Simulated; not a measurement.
**Ge(OH)Me3 (C3H10GeO): inputs that go wrong**

Aim: try 1 input for Ge(OH)Me3 (C3H10GeO) as typed, read how each ends, and find what has to change.

Method: the settings change from run to run; program: unnamed code, Gaussian basis.

2 further runs of the same task are left out: 2 set aside as unsound or not needed.

## Step 1: The geometry

The structure was relaxed beforehand with PBE0-D4/def2-SVP.

15 atoms, charge 0, spin multiplicity 1.

Atoms are counted from 1 here; the program's logs count them from 0.

Bond lengths: C1–Ge4 1.952 Å, C1–H7 1.101 Å, C1–H8 1.101 Å, C1–H9 1.100 Å, C2–Ge4 1.940 Å, C2–H10 1.100 Å, C2–H11 1.100 Å, C2–H12 1.100 Å, C3–Ge4 1.952 Å, C3–H13 1.100 Å, C3–H14 1.101 Å, C3–H15 1.101 Å, Ge4–O5 1.795 Å, O5–H6 0.962 Å. Angles: Ge4–C1–H7 110.4°, Ge4–C1–H8 111.3°, Ge4–C1–H9 110.3°, H7–C1–H8 108.0°, H7–C1–H9 108.4°, H8–C1–H9 108.4°, Ge4–C2–H10 110.9°, Ge4–C2–H11 110.3°, Ge4–C2–H12 110.1°, H10–C2–H11 108.6°, H10–C2–H12 108.6°, H11–C2–H12 108.4°, Ge4–C3–H13 110.3°, Ge4–C3–H14 111.3°, Ge4–C3–H15 110.4°, H13–C3–H14 108.4°, H13–C3–H15 108.4°, H14–C3–H15 108.0° and more.

Coordinates:

```xyz
15
C3H10GeO
C     1.8297    0.0291   -0.3539
C    -0.9537    1.6532   -0.2674
C    -0.9562   -1.5684   -0.3194
Ge   -0.0199    0.0398    0.2702
O    -0.0436    0.1218    2.0631
H     0.4032   -0.6217    2.4796
H     1.8631    0.0564   -1.4540
H     2.3587   -0.8767   -0.0208
H     2.3681    0.9075    0.0314
H    -1.0407    1.7095   -1.3628
H    -0.4128    2.5424    0.0875
H    -1.9645    1.6668    0.1656
H    -1.9810   -1.5825    0.0801
H    -0.4387   -2.4787    0.0194
H    -1.0115   -1.5984   -1.4186
```

## Step 2: Input 1

in.yaml reads:

```yaml
crystal:
  periodic: [true, true, true]
  atoms:
    - {symbol: C, position_ang: [1.829698, 0.029116, -0.353934]}
    - {symbol: C, position_ang: [-0.953723, 1.653169, -0.267439]}
    - {symbol: C, position_ang: [-0.956242, -1.568426, -0.319416]}
    - {symbol: Ge, position_ang: [-0.019902, 0.039771, 0.270214]}
    - {symbol: O, position_ang: [-0.043628, 0.121788, 2.063101]}
    - {symbol: H, position_ang: [0.403184, -0.621738, 2.479615]}
    - {symbol: H, position_ang: [1.863068, 0.056401, -1.454014]}
    - {symbol: H, position_ang: [2.358689, -0.876691, -0.020785]}
    - {symbol: H, position_ang: [2.368113, 0.907509, 0.031427]}
    - {symbol: H, position_ang: [-1.040658, 1.709508, -1.362781]}
    - {symbol: H, position_ang: [-0.412764, 2.542417, 0.087458]}
    - {symbol: H, position_ang: [-1.964516, 1.666829, 0.165590]}
    - {symbol: H, position_ang: [-1.981023, -1.582453, 0.080109]}
    - {symbol: H, position_ang: [-0.438748, -2.478744, 0.019431]}
    - {symbol: H, position_ang: [-1.011550, -1.598447, -1.418575]}
basis:
  gaussian: {orbitals: "6-31G*"}
total_charge: 1
magnetization: {spin_polarized: true, initial_magnetization: 1}
hamiltonian: {xc: {name: r2SCAN50}}
output: {forces: true}
```

On the command line:

```console
dft run in.yaml --threads 4 --pin off --events-out ev --progress --plain --max-ram 4787MiB
```

Output:

```text
Error: YAML parse error: error: line 2 column 3: crystal: missing field `lattice` (a structure is typed as `lattice` and `atoms`, a molecule's as `atoms` in Å alone, or read from a run's directory, `checkpoint`)
 --> <input>:2:3
  |
1 | crystal:
2 |   periodic: [true, true, true]
  |   ^ crystal: missing field `lattice` (a structure is typed as `lattice` and `atoms`, a molecule's as `atoms` in Å alone, or read from a run's directory, `checkpoint`)
3 |   atoms:
4 |     - {symbol: C, position_ang: [1.829698, 0.029116, -0.353934]}
  |
```

Run time: 0.05 s. Hardware: 4 threads of Arm Neoverse V2, shared host.

What is wrong: The program refused the input. The molecule is marked periodic without a cell. It also asks for charge 1 and multiplicity 2, another species or state than the molecule above. Fix: set periodic to false, or give a lattice, and set charge and spin to those of the species named.

## Step 3: How the tries ended

```
input            level    ended                                           cause    time
    1  r2SCAN50/6-31G*  refused  the molecule is marked periodic without a cell  0.05 s
```

In words: 1 refused. A refusal costs next to no computing time.
